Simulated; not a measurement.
This session for a rigid scan of one bond length of ClF₂Si, SMILES F[Si](F)Cl with the program through its Python package holds a mistake.

The cells in order, each with its output:

**Cell 1**
```python
import warnings

import dft as az
import numpy as np
```

**Cell 2**
```python
warnings.simplefilter("ignore", az.DeckWarning)
```

**Cell 3**
```python
geometry_ang = [
    ("F", (1.26328, 0.09025, 0.82581)),
    ("Si", (0.21784, -0.29585, -0.32949)),
    ("F", (-0.82302, -1.13939, 0.5542)),
    ("Cl", (-0.65811, 1.34499, -1.05051)),
]
mol = az.Crystal.molecule()
for symbol, xyz in geometry_ang:
    mol = mol.atom(symbol, xyz)
```

**Cell 4**
```python
symbols = [site.symbol for site in mol.cartesian_sites]
start = np.array([site.position_ang for site in mol.cartesian_sites])
axis = (start[0] - start[1]) / np.linalg.norm(start[0] - start[1])
moving = [0]
lengths, energies = [1.413, 1.477, 1.541, 1.605, 1.669, 1.734, 1.798, 1.894], []
for length in lengths:
    xyz = start.copy()
    xyz[moving] += (length - np.linalg.norm(start[0] - start[1])) * axis
    point = az.Crystal.molecule()
    for symbol, place in zip(symbols, xyz):
        point = point.atom(symbol, place.tolist())
    calculation = point.calculation().basis(gaussian="def2-SVP").functional("PBE").spin("collinear", total=1)
    report = calculation.report
    energies.append(report["free_energy_ev"])
    print(f"r = {length:6.3f} A  E = {energies[-1]:.5f} eV  <S^2> = {abs(report['mean_field']['state']['spin_squared']):.3f}")
```
Output:
```text
Traceback (most recent call last):
  File "<cell 4>", line 13, in <module>
    report = calculation.report
             ^^^^^^^^^^^^^^^^^^
AttributeError: 'Calculation' object has no attribute 'report'
```

Why does it end like this?

The fault: the calculation is never run. The change:

```diff
--- before
+++ after
@@
     calculation = point.calculation().basis(gaussian="def2-SVP").functional("PBE").spin("collinear", total=1)
-    report = calculation.report
+    report = calculation.run(threads=1).report
     energies.append(report["free_energy_ev"])
```

Notebook, run cell by cell (the value of a cell's last expression is shown):

(earlier cells as before)

```python
symbols = [site.symbol for site in mol.cartesian_sites]
start = np.array([site.position_ang for site in mol.cartesian_sites])
axis = (start[0] - start[1]) / np.linalg.norm(start[0] - start[1])
moving = [0]
lengths, energies = [1.413, 1.477, 1.541, 1.605, 1.669, 1.734, 1.798, 1.894], []
for length in lengths:
    xyz = start.copy()
    xyz[moving] += (length - np.linalg.norm(start[0] - start[1])) * axis
    point = az.Crystal.molecule()
    for symbol, place in zip(symbols, xyz):
        point = point.atom(symbol, place.tolist())
    calculation = point.calculation().basis(gaussian="def2-SVP").functional("PBE").spin("collinear", total=1)
    report = calculation.run(threads=1).report
    energies.append(report["free_energy_ev"])
    print(f"r = {length:6.3f} A  E = {energies[-1]:.5f} eV  <S^2> = {abs(report['mean_field']['state']['spin_squared']):.3f}")
```

    r =  1.413 A  E = -25810.69843 eV  <S^2> = 0.751
    r =  1.477 A  E = -25811.36308 eV  <S^2> = 0.751
    r =  1.541 A  E = -25811.73104 eV  <S^2> = 0.751
    r =  1.605 A  E = -25811.88557 eV  <S^2> = 0.751
    r =  1.669 A  E = -25811.88773 eV  <S^2> = 0.751
    r =  1.734 A  E = -25811.78050 eV  <S^2> = 0.751
    r =  1.798 A  E = -25811.60113 eV  <S^2> = 0.751
    r =  1.894 A  E = -25811.24812 eV  <S^2> = 0.752

```python
fit = np.polynomial.Polynomial.fit(lengths, np.array(energies) - min(energies), 4).convert()
roots = [r.real for r in fit.deriv().roots() if abs(r.imag) < 1e-9 and fit.deriv(2)(r.real) > 0]
r_e = min(roots, key=lambda r: abs(r - lengths[int(np.argmin(energies))]))
print(f"minimum of the fit at {r_e:.4f} A, force constant {fit.deriv(2)(r_e):.2f} eV/A^2")
```

    minimum of the fit at 1.6361 A, force constant 31.18 eV/A^2

Notes:
- Total energies depend on the basis set; only differences at equal settings carry meaning.
- The rest of the molecule is held rigid at a force-field or estimated start geometry, and the basis set is modest; single-reference methods fail as a bond breaks.
- The run takes the species as open-shell (spin multiplicity 2), which needn't be its ground state.
- It ran for 17 s on 1 thread of Arm Neoverse V1, on a shared host, peak memory 0.18 GiB.
